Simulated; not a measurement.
# Al4Sb3P: the band gap up the ladder of functionals

One table from this session's results is given with a row withheld; the runs are named, their logs left out.

Code: an electronic-structure code. PAW datasets, plane waves. Note: simulated data, non-magnetic, for a generated structure that need not be the stable one.

## Starting point

The cell was relaxed beforehand with r2SCAN.

The symmetry is Pm (No. 6, monoclinic); a = 6.963 Å, b = 4.229 Å, c = 7.328 Å, β = 90.0° in the conventional setting, 26.97 Å³ an atom. Around P lie 4 Al at 2.41–2.48 Å; around Sb lie 4 Al at 2.65–2.71 Å; around Sb lie 4 Al at 2.63–2.69 Å; around Sb lie 4 Al at 2.62–2.66 Å; around Al lie 1 P at 2.41 Å and 3 Sb at 2.64 Å.

The structure in full:

```cif
data_structure
_symmetry_space_group_name_H-M 'Pm'
_symmetry_Int_Tables_number 6
_cell_length_a 6.9632
_cell_length_b 4.2287
_cell_length_c 7.3285
_cell_angle_alpha 90.000
_cell_angle_beta 90.034
_cell_angle_gamma 90.000
_cell_volume 215.79
loop_
_atom_site_label
_atom_site_type_symbol
_atom_site_symmetry_multiplicity
_atom_site_Wyckoff_symbol
_atom_site_fract_x
_atom_site_fract_y
_atom_site_fract_z
_atom_site_occupancy
P1 P 1 a 0.99643 0.00000 0.33089 1
Sb1 Sb 1 b 0.00218 0.50000 0.83528 1
Sb2 Sb 1 b 0.49891 0.50000 0.17611 1
Sb3 Sb 1 a 0.50487 0.00000 0.65831 1
Al1 Al 1 a 0.34222 0.00000 0.33347 1
Al2 Al 1 b 0.38330 0.50000 0.83474 1
Al3 Al 1 b 0.88526 0.50000 0.18786 1
Al4 Al 1 a 0.88684 0.00000 0.64335 1
```

The first run:

File input.yaml:

```yaml
crystal:
  lattice:
    - [6.9631902339, 0.0, -0.00204291]
    - [0.0, 4.2286704983, 0.0]
    - [-0.0021748153, 0.0, 7.3284795309]
  atoms:
    - { symbol: P, position: [-0.0035720797, 0.0, 0.3308852331] }
    - { symbol: Sb, position: [0.0021824034, 0.5, 0.8352750065] }
    - { symbol: Sb, position: [0.4989113904, 0.5, 0.1761083029] }
    - { symbol: Sb, position: [0.504865048, 0.0, 0.6583143857] }
    - { symbol: Al, position: [0.3422168758, 0.0, 0.3334721129] }
    - { symbol: Al, position: [0.383297437, 0.5, 0.8347401375] }
    - { symbol: Al, position: [0.8852573842, 0.5, 0.1878565017] }
    - { symbol: Al, position: [0.8868415409, 0.0, 0.6433483197] }
kpoints:
  mp_grid: { grid: [4, 6, 4] }
  band_path:
    path:
      - [0.0, 0.0, 0.0]
      - [4.882586152325e-36, 0.5, -2.695307955688e-18]
      - [-1.313069123809e-20, 0.5, 0.5]
      - [4.12492226811e-21, 1.317194876048e-34, 0.5]
      - [0.0, 0.0, 0.0]
      - [-0.5, -1.299655307352e-20, 0.5]
      - [-0.5, 0.5, 0.5]
      - [4.882586152325e-36, 0.5, -2.695307955688e-18]
      - [-0.5, 0.5, 4.991325073014e-17]
      - [-0.5, -1.299655307352e-20, 5.261860574514e-17]
      - [0.0, 0.0, 0.0]
    npoints: 10
hamiltonian:
  xc: pbe
scf:
  occupations: { method: fermi_dirac, width: 0.02 }
  n_extra_bands: 6
output:
  forces: true
  stress: true
  eigenvalues: true
  write_density: true
  write_potential: true
  elf: true
  volumetric_format: npy
```

Run with:

```console
dft run input.yaml --threads 4 --pin off --max-ram 6451MiB --backend cpu --events-out ev --progress --plain --runs-dir out
```

Among the steps run: PBE bands along the symmetry lines; r2SCAN at the same geometry; HSE06; PBE+SOC; PBE0 at the same geometry.

One table of the session follows, with a row left open; its other results are not shown here.

| level | gap (eV) |
| --- | --- |
| PBE | 0.45 |
| r2SCAN | 0.80 |
| HSE06 | ? |
| PBE+SOC | 0.32 |
| PBE0 | 1.71 |

Q: Estimate the row for HSE06 from the others.

**Answer.** gap (eV): 1.05. In the column «gap (eV)» it lies between r2SCAN (0.80) and PBE0 (1.71).

Meshes: PBE 4×6×4, r2SCAN 4×6×4, HSE06 2×4×2, PBE+SOC 4×6×4, PBE0 2×4×2

PBE reaches 43 % of the HSE06 value, and r2SCAN 76 %. PBE0 lies 0.66 eV above HSE06, which differs from it by screening the long-range exchange.

To keep in mind: Warnings in the runs' records: stress scf threshold loose, stress exchange threshold loose.

Cost: 5 timed runs behind this (inputs of 8 atoms) took 6 to 52 s of wall time each (median 25 s), on 4 threads of AMD EPYC 9R45 (Zen 5). Of these: PBE band structure, 6 s; r2SCAN single point, 8.1 s; PBE0 single point, 50 s; HSE06 single point, 52 s. This isn't a like-for-like benchmark. The hosts were shared with other jobs. The program was a development build.
